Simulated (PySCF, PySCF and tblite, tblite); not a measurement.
# C4H8O2S: a path driven as pyramidal inversion, and NMR exchange

How fast is pyramidal inversion in C4H8O2S (`O=[S@@]1CCCOC1`), and when do the exchanging lines merge?

Computed with tblite 0.8.0 (tight binding) and PySCF 2.14.0 (DFT, with response routines of our own); each step states its level. Atoms count from 0 throughout.

## 1. The molecule as given

15 atoms, charge 0, multiplicity 1; geometry from: force field or distance geometry start.

Bonds of the start (Å): C2–C3 1.52, C2–H7 1.10, C2–H8 1.10, C3–C4 1.53, C3–H10 1.09, C3–H9 1.11, C4–H11 1.09, C4–H12 1.09, C4–O5 1.43, C6–H13 1.10, C6–H14 1.10, O0–S1 1.51, O5–C6 1.43, S1–C2 1.81, S1–C6 1.82.

## 2. GFN2-xTB relaxation, start minimum

What the job is given:

```
{"job": {"xc": "GFN2-xTB", "basis": "xTB", "kind": "relax"}, "charge": 0, "multiplicity": 1}
O      1.251700     2.645900     0.385200
S      0.744600     1.531100    -0.490200
C     -0.831800     0.972800     0.205300
C     -1.255300    -0.348100    -0.409000
C     -0.241400    -1.448900    -0.073300
O      1.037300    -1.130500    -0.618100
C      1.629300     0.017400    -0.000600
H     -0.743400     0.911800     1.295400
H     -1.576900     1.744500    -0.028400
H     -2.241700    -0.646200    -0.008800
H     -1.346900    -0.253400    -1.490600
H     -0.164800    -1.624100     1.000700
H     -0.566900    -2.386400    -0.529700
H      2.662800     0.103400    -0.355100
H      1.639300    -0.081300     1.095300
```

Command:

```console
$ OMP_NUM_THREADS=1 python ens_run.py task.json out
```

One launch serves the whole session.

Log:

```text
step      E/eV     max force
  0    -652.94210    2.177
  1    -653.03959    0.934
  2    -653.05735    0.316
  3    -653.06651    0.272
  4    -653.07463    0.291
  5    -653.08172    0.325
  6    -653.08575    0.190
  7    -653.08743    0.088
  8    -653.08817    0.058
  9    -653.08875    0.085
 10    -653.08928    0.078
 11    -653.08970    0.048
 12    -653.09001    0.041
 13    -653.09026    0.044
 14    -653.09048    0.040
 15    -653.09067    0.030
 16    -653.09081    0.033
 17    -653.09094    0.030
 18    -653.09108    0.033
 19    -653.09125    0.035
 20    -653.09142    0.040
 21    -653.09157    0.033
 22    -653.09170    0.025
 23    -653.09182    0.028
 24    -653.09193    0.032
 25    -653.09203    0.034
 26    -653.09213    0.023
 27    -653.09223    0.024
 28    -653.09233    0.027
 29    -653.09241    0.023
 30    -653.09247    0.018
 31    -653.09251    0.017
 32    -653.09255    0.017
 33    -653.09259    0.016
 34    -653.09261    0.011
 35    -653.09263    0.009
 36    -653.09263    0.006
 37    -653.09264    0.004
 38    -653.09264    0.004
 39    -653.09264    0.005
 40    -653.09265    0.005
 41    -653.09265    0.004
 42    -653.09265    0.004
 43    -653.09265    0.003
```

Gain 0.151 eV; displacement 0.05 Å root mean square.

## 3. Relaxed scan, inversion

What the job is given:

```
{"job": {"xc": "GFN2-xTB", "basis": "xTB", "coordinate": [["t", [6, 0, 2, 1], 0.3333333333333333], ["t", [0, 2, 6, 1], 0.3333333333333333], ["t", [2, 6, 0, 1], 0.3333333333333333]], "kind": "drive"}, "charge": 0, "multiplicity": 1}
O      1.251544     2.575193     0.401326
S      0.730876     1.557556    -0.512616
C     -0.873238     0.977751     0.225362
C     -1.254212    -0.345136    -0.412880
C     -0.237712    -1.433734    -0.066312
O      1.050985    -1.152459    -0.571848
C      1.625624    -0.018844    -0.020419
H     -0.727001     0.897336     1.302622
H     -1.611730     1.752533     0.024123
H     -2.241148    -0.661331    -0.069051
H     -1.290237    -0.225002    -1.497707
H     -0.189621    -1.561809     1.026045
H     -0.522026    -2.384212    -0.521777
H      2.642152     0.059541    -0.406513
H      1.641330    -0.029393     1.077735
```

Log:

```text
point  coordinate     E/eV
  0    -38.900     -652.95975
  1    -30.600     -652.55042
  2    -21.000     -651.91055
  3    -10.600     -651.09730
  4     -2.200     -650.42785
  5     21.500     -650.61655
  6     34.900     -650.88922
  7     44.200     -650.88662
```

The highest point is number 4, 58.4 kcal/mol above the first.

## 4. Nudged elastic band, leg 1

The job, as its differences from that of step 3:

```diff
@@ -1,2 +1,2 @@
-{"job": {"xc": "GFN2-xTB", "basis": "xTB", "coordinate": [["t", [6, 0, 2, 1], 0.3333333333333333], ["t", [0, 2, 6, 1], 0.3333333333333333], ["t", [2, 6, 0, 1], 0.3333333333333333]], "kind": "drive"}, "charge": 0, "multiplicity": 1}
+{"job": {"xc": "GFN2-xTB", "basis": "xTB", "kind": "neb"}, "charge": 0, "multiplicity": 1}
 O      1.251544     2.575193     0.401326
```

Log:

```text
image   E - E0 / eV
  0       0.0000
  1       0.0009
  2       0.0326
  3       0.2768
  4       1.4841
  5       2.3141
  6       2.1821
```

The run did not converge, so its numbers are no properties of the molecule.

## 5. Saddle search, leg 1

What the job is given:

```
{"job": {"xc": "GFN2-xTB", "basis": "xTB", "kind": "saddle"}, "charge": 0, "multiplicity": 1}
O      1.123710     2.875560    -0.285526
S      0.750469     1.440859    -0.027231
C     -1.037002     0.994782     0.375907
C     -1.264744    -0.295363    -0.396070
C     -0.224215    -1.361933    -0.066049
O      1.036025    -1.024329    -0.638290
C      1.829641    -0.237220     0.093882
H     -1.256648     0.874455     1.440412
H     -1.601062     1.830679    -0.028899
H     -2.266841    -0.670212    -0.170015
H     -1.198016    -0.088458    -1.462774
H     -0.127443    -1.500493     1.018694
H     -0.506195    -2.314097    -0.522841
H      2.723596     0.041890    -0.454708
H      2.018726    -0.566119     1.123508
```

Log:

```text
step      E/eV     max force
  0    -650.42785   5.0682
  1    -650.75686   5.1789
  2    -651.26860   4.7086
  3    -651.74497   3.1881
  4    -652.14913   2.0989
  5    -652.31313   1.5189
  6    -652.47142   0.9274
  7    -652.55114   0.6871
  8    -652.58432   0.7028
  9    -652.58256   0.6896
 10    -652.54092   0.6725
 11    -652.54239   0.6972
 12    -652.49989   0.7780
 13    -652.42669   0.8373
 14    -652.29919   0.9024
 15    -652.19562   0.9332
 16    -652.11210   0.9550
 17    -651.96530   0.9851
 18    -651.89785   1.0502
 19    -651.75949   1.1077
 20    -651.81558   1.0789
 21    -651.87731   1.0037
 22    -651.87391   1.0054
 23    -651.81459   1.0378
 24    -651.79544   1.0245
 25    -651.78951   1.0557
 26    -651.94777   1.0106
 27    -652.10493   0.9666
 28    -652.26300   0.8915
 29    -652.40012   0.7873
 30    -652.51964   0.6974
 31    -652.64883   0.5863
 32    -652.75505   0.5031
 33    -652.84113   0.5386
 34    -652.91033   0.5933
 35    -652.96095   0.2642
 36    -652.96661   0.2304
 37    -652.95208   0.1313
 38    -652.93705   0.2170
 39    -652.90965   0.1243
 40    -652.88828   0.4799
 41    -652.90321   0.0988
 42    -652.89096   0.1283
 43    -652.87846   0.1267
 44    -652.86207   0.1726
 45    -652.84679   0.1594
 46    -652.83085   0.1555
 47    -652.81692   0.2350
 48    -652.80701   0.2225
 49    -652.80155   0.2487
 50    -652.80041   0.2193
 51    -652.80259   0.0793
 52    -652.80239   0.0242
 53    -652.80240   0.0020
lowest wavenumbers (cm-1): -109.2 99.3 276.5 295.7 322.4 387.0
```

Point group C1; 1 imaginary mode, 109i cm⁻¹, carried by C2, O0, H8, H7. It was not shown to link both ends.

## 6. Saddle search, leg 1

What the job is given:

```
{"job": {"xc": "GFN2-xTB", "basis": "xTB", "kind": "saddle"}, "charge": 0, "multiplicity": 1}
O      0.240174     2.881637    -1.102699
S      0.655145     1.703441    -0.315273
C     -0.934958     1.055132     0.389102
C     -1.291357    -0.201627    -0.388058
C     -0.171562    -1.207210    -0.165067
O      1.075220    -0.608485    -0.509815
C      2.063730    -0.783306     0.357724
H     -0.786642     0.838169     1.445320
H     -1.668513     1.845856     0.261581
H     -2.243153    -0.622284    -0.058632
H     -1.361204     0.034089    -1.451421
H     -0.150295    -1.521874     0.885710
H     -0.299093    -2.095312    -0.794081
H      3.017227    -0.412115     0.035825
H      1.855284    -0.906111     1.409784
```

Log:

```text
step      E/eV     max force
  0    -650.77857   0.1417
  1    -650.78593   0.0881
  2    -650.79139   0.0878
  3    -650.79323   0.1332
  4    -650.79373   0.0244
  5    -650.79284   0.0857
  6    -650.79380   0.0014
lowest wavenumbers (cm-1): -131.4 73.9 205.8 227.8 325.1 357.4
```

Point group C1; 1 imaginary mode, 131i cm⁻¹, carried by C6, O0, S1. Steps downhill from it reached both ends.

## 7. Shieldings, start: BP86/pcSseg-1

What the job is given:

```
{"job": {"kind": "nmr", "xc": "BP86", "basis": "pcSseg-1", "pop": false}, "charge": 0, "multiplicity": 1}
O      1.251544     2.575193     0.401326
S      0.730876     1.557556    -0.512616
C     -0.873238     0.977751     0.225362
C     -1.254212    -0.345136    -0.412880
C     -0.237712    -1.433734    -0.066312
O      1.050985    -1.152459    -0.571848
C      1.625624    -0.018844    -0.020419
H     -0.727001     0.897336     1.302622
H     -1.611730     1.752533     0.024123
H     -2.241148    -0.661331    -0.069051
H     -1.290237    -0.225002    -1.497707
H     -0.189621    -1.561809     1.026045
H     -0.522026    -2.384212    -0.521777
H      2.642152     0.059541    -0.406513
H      1.641330    -0.029393     1.077735
```

Log:

```text
coarse grid: 13104 points
cycle   1  E = -705.4794665828  dE =  1.113e+00  |g| = 1.128e+00  |ddm| = 3.657e+00
cycle   2  E = -702.9165491714  dE =  2.563e+00  |g| = 3.341e+00  |ddm| = 7.208e+00
cycle   3  E = -705.5933027142  dE = -2.677e+00  |g| = 7.246e-01  |ddm| = 6.951e+00
cycle   4  E = -705.7016431640  dE = -1.083e-01  |g| = 3.216e-01  |ddm| = 1.177e+00
cycle   5  E = -705.7201870208  dE = -1.854e-02  |g| = 9.978e-02  |ddm| = 3.524e-01
cycle   6  E = -705.7219494150  dE = -1.762e-03  |g| = 4.122e-02  |ddm| = 1.043e-01
cycle   7  E = -705.7222688825  dE = -3.195e-04  |g| = 1.247e-02  |ddm| = 3.883e-02
cycle   8  E = -705.7223051056  dE = -3.622e-05  |g| = 4.015e-03  |ddm| = 2.076e-02
cycle   9  E = -705.7223080071  dE = -2.901e-06  |g| = 1.252e-03  |ddm| = 4.356e-03
final grid: 121976 points
cycle  10  E = -705.8162628241  dE = -5.222e-05  |g| = 1.341e-02  |ddm| = 3.701e-02
cycle  11  E = -705.8160796175  dE =  1.832e-04  |g| = 3.298e-02  |ddm| = 4.455e-02
cycle  12  E = -705.8162907201  dE = -2.111e-04  |g| = 5.150e-03  |ddm| = 3.944e-02
cycle  13  E = -705.8162958135  dE = -5.093e-06  |g| = 1.039e-03  |ddm| = 5.714e-03
cycle  14  E = -705.8162960177  dE = -2.042e-07  |g| = 2.818e-04  |ddm| = 1.267e-03
cycle  15  E = -705.8162960358  dE = -1.815e-08  |g| = 8.823e-05  |ddm| = 4.526e-04
cycle  16  E = -705.8162960377  dE = -1.892e-09  |g| = 1.648e-05  |ddm| = 1.174e-04
cycle  17  E = -705.8162960378  dE = -5.093e-11  |g| = 6.848e-06  |ddm| = 2.248e-05
converged SCF energy = -705.8162960378

GIAO shielding tensors (ppm)
atom      isotropic    diamagn.    paramagn.     s11        s22        s33       span
  0 O      261.655     394.389    -132.734     63.082    299.325    422.558    359.475
  1 S      170.385    1052.472    -882.087    -36.354     25.403    522.106    558.460
  2 C      117.967     253.580    -135.613     83.751    117.259    152.890     69.140
  3 C      153.856     250.572     -96.716    137.598    154.042    169.929     32.331
  4 C      106.481     246.012    -139.531     79.955     95.242    144.246     64.290
  5 O      245.468     394.813    -149.345    181.388    252.499    302.515    121.127
  6 C       80.042     251.928    -171.886     37.955     78.718    123.453     85.498
  7 H       29.478      32.148      -2.670     27.229     28.721     32.484      5.255
  8 H       28.269      30.502      -2.233     25.666     27.122     32.020      6.355
  9 H       29.947      29.659       0.288     25.258     27.744     36.838     11.580
 10 H       29.974      30.328      -0.355     26.539     28.375     35.007      8.468
 11 H       28.127      30.414      -2.287     23.983     27.770     32.629      8.646
 12 H       27.516      28.687      -1.172     23.453     26.848     32.246      8.792
 13 H       26.315      29.260      -2.945     23.786     26.128     29.031      5.245
 14 H       27.625      31.064      -3.439     24.664     27.200     31.011      6.347
```

Wall time 24 s (1 thread of Intel Xeon Platinum 8488C, shared host); peak memory 0.58 GiB.

Key values: HOMO -5.36 eV, LUMO -0.49 eV; dipole 3.72 D.

## 8. Shieldings, saddle of leg 1: BP86/pcSseg-1

What the job is given:

```
{"job": {"kind": "nmr", "xc": "BP86", "basis": "pcSseg-1", "pop": false}, "charge": 0, "multiplicity": 1}
O      0.218361     2.756713    -1.265371
S      0.688666     1.636293    -0.431384
C     -0.848167     1.033420     0.426234
C     -1.292307    -0.197894    -0.345225
C     -0.173166    -1.231750    -0.255844
O      1.091954    -0.624854    -0.511316
C      1.994893    -0.700410     0.458462
H     -0.617203     0.802179     1.464130
H     -1.573086     1.840666     0.370933
H     -2.216258    -0.621639     0.053786
H     -1.459374     0.081602    -1.386882
H     -0.162655    -1.686018     0.740726
H     -0.306826    -2.018143    -1.005345
H      2.964024    -0.324832     0.195749
H      1.691143    -0.745334     1.491346
```

Log:

```text
coarse grid: 13104 points
cycle   1  E = -705.3388007557  dE =  1.118e+00  |g| = 1.130e+00  |ddm| = 3.642e+00
cycle   2  E = -698.8808201537  dE =  6.458e+00  |g| = 3.880e+00  |ddm| = 1.066e+01
cycle   3  E = -705.5196416896  dE = -6.639e+00  |g| = 7.034e-01  |ddm| = 1.062e+01
cycle   4  E = -705.1350062291  dE =  3.846e-01  |g| = 1.249e+00  |ddm| = 1.947e+00
cycle   5  E = -705.6218617284  dE = -4.869e-01  |g| = 2.733e-01  |ddm| = 1.553e+00
cycle   6  E = -705.5447270113  dE =  7.713e-02  |g| = 4.939e-01  |ddm| = 9.268e-01
cycle   7  E = -705.6407905466  dE = -9.606e-02  |g| = 8.893e-02  |ddm| = 6.368e-01
cycle   8  E = -705.6386157549  dE =  2.175e-03  |g| = 1.086e-01  |ddm| = 8.297e-02
cycle   9  E = -705.6410465756  dE = -2.431e-03  |g| = 6.975e-02  |ddm| = 5.387e-02
cycle  10  E = -705.6427759957  dE = -1.729e-03  |g| = 1.429e-02  |ddm| = 8.550e-02
cycle  11  E = -705.6428153749  dE = -3.938e-05  |g| = 7.760e-03  |ddm| = 2.276e-02
cycle  12  E = -705.6428316324  dE = -1.626e-05  |g| = 3.332e-03  |ddm| = 1.205e-02
cycle  13  E = -705.6428340633  dE = -2.431e-06  |g| = 3.959e-04  |ddm| = 3.099e-03
final grid: 121976 points
cycle  14  E = -705.7354302367  dE = -3.593e-05  |g| = 1.228e-02  |ddm| = 2.909e-02
cycle  15  E = -705.7332410428  dE =  2.189e-03  |g| = 8.327e-02  |ddm| = 1.066e-01
cycle  16  E = -705.7349876870  dE = -1.747e-03  |g| = 3.694e-02  |ddm| = 1.440e-01
cycle  17  E = -705.7354584058  dE = -4.707e-04  |g| = 3.663e-03  |ddm| = 4.439e-02
cycle  18  E = -705.7354607174  dE = -2.312e-06  |g| = 1.923e-03  |ddm| = 2.548e-03
cycle  19  E = -705.7354620670  dE = -1.350e-06  |g| = 6.025e-04  |ddm| = 3.583e-03
cycle  20  E = -705.7354621686  dE = -1.016e-07  |g| = 2.953e-04  |ddm| = 5.662e-04
cycle  21  E = -705.7354621973  dE = -2.869e-08  |g| = 6.454e-05  |ddm| = 3.255e-04
cycle  22  E = -705.7354621987  dE = -1.347e-09  |g| = 9.662e-06  |ddm| = 7.866e-05
cycle  23  E = -705.7354621987  dE = -2.274e-11  |g| = 3.247e-06  |ddm| = 1.233e-05
converged SCF energy = -705.7354621987

GIAO shielding tensors (ppm)
atom      isotropic    diamagn.    paramagn.     s11        s22        s33       span
  0 O     -252.516     397.775    -650.291   -874.012   -193.441    309.905   1183.917
  1 S     -236.220    1054.245   -1290.465   -753.957    -61.114    106.412    860.370
  2 C      118.865     254.024    -135.160     69.649    121.917    165.028     95.379
  3 C      139.979     250.215    -110.236    105.285    156.641    158.012     52.726
  4 C       96.480     245.504    -149.024     57.168     81.296    150.977     93.809
  5 O       65.316     393.874    -328.558    -94.586    -18.007    308.542    403.128
  6 C       56.926     252.512    -195.586      1.505     67.203    102.070    100.564
  7 H       27.986      32.084      -4.098     25.370     27.371     31.217      5.847
  8 H       29.443      31.070      -1.627     25.658     28.099     34.571      8.914
  9 H       29.265      29.750      -0.485     24.736     26.915     36.146     11.410
 10 H       28.561      30.736      -2.175     25.351     27.504     32.829      7.478
 11 H       28.182      30.658      -2.477     24.104     28.611     31.830      7.725
 12 H       26.717      28.186      -1.469     23.564     25.952     30.634      7.070
 13 H       27.074      30.039      -2.965     21.888     24.802     34.533     12.645
 14 H       25.548      31.285      -5.737     21.028     25.767     29.848      8.820
```

Wall time 33 s (1 thread of Intel Xeon Platinum 8488C, shared host); peak memory 0.66 GiB.

In short: HOMO -4.20 eV, LUMO -3.00 eV; dipole 4.62 D.

Orbitals, density, ELF and potential are computed afterwards from the orbital file.

Frontier orbitals at BP86/pcSseg-1, with the share of their density that lies nearest to each atom:

| orbital | energy (eV) | lies on |
| --- | --- | --- |
| HOMO | -4.20 | C6 29 %; S1 24 %; O0 23 % |
| LUMO | -3.00 | C6 26 %; S1 25 %; O0, O5 about 16 % each |

ELF in a plane through or near 5 of the atoms.

Ten even steps from '0' (0.00) to '9' (1.00):
```
0000000000000000000000000000
0000000000000000000000000000
0000000000000000000000000000
0000000000024210123210000000
0000000000268874346531000000
0000036410169975655541000000
0000799992039444442100000000
0000799996105412540000000000
0000379844531357753442000000
0001357525775003663110000000
0002678876665225774000000000
0000576420352595825200000000
0000011000563376588520000000
0000000001466333899840000000
0000000000112100588620000000
0000000000000000133100000000
0000000000000000000000000000
0000000000000000000000000000
0000000000000000000000000000
0000000000000000000000000000
```
The map spans 10.5 Å across and 10.1 Å up, centred on the molecule. Atoms in the plane (x, y in Å): S1 (0.4, 1.7), C3 (1.0, -0.9), C4 (-0.5, -1.1), C6 (-2.1, 0.5), H13 (-2.7, 1.3).

log10 of the density (e/Å³) in the same plane.

Ten even steps from ' ' (-4.0) to '@' (1.8):
```
                                                        
                          ............                  
                    ....::::::::------::..              
                ....::----==============--::            
        ....::::::----==++++++++++++++++==--..          
      ..::----==----====++************++==--::..        
    ..::--==++++++++==++**##%%%%****++++==--::..        
    ..--==++**##****++++****####****++====--::..        
  ....--==++**######****++**********++++==--::..        
  ..::--==++**##%%######**++++********++==--::..        
    ..--====++******####********##****++==--::..        
    ..::----==++++++****########@@%%**++==--::..        
      ..::::----====****####****####**++==--::..        
        ....::----==++********++******++==--..          
            ..::::--====++========++====--::..          
              ..::::--------------------::..            
                  ....::::::....::::......              
                                                        
                                                        
                                                        
```
The map spans 10.5 Å across and 10.1 Å up, centred on the molecule. Atoms in the plane (x, y in Å): S1 (0.4, 1.7), C3 (1.0, -0.9), C4 (-0.5, -1.1), C6 (-2.1, 0.5), H13 (-2.7, 1.3).

On the surface of density 0.002 e/bohr³ the electrostatic potential runs from -1.92 V near O0 to 1.33 V near H11.

(Part 1 of 2 ends here.)
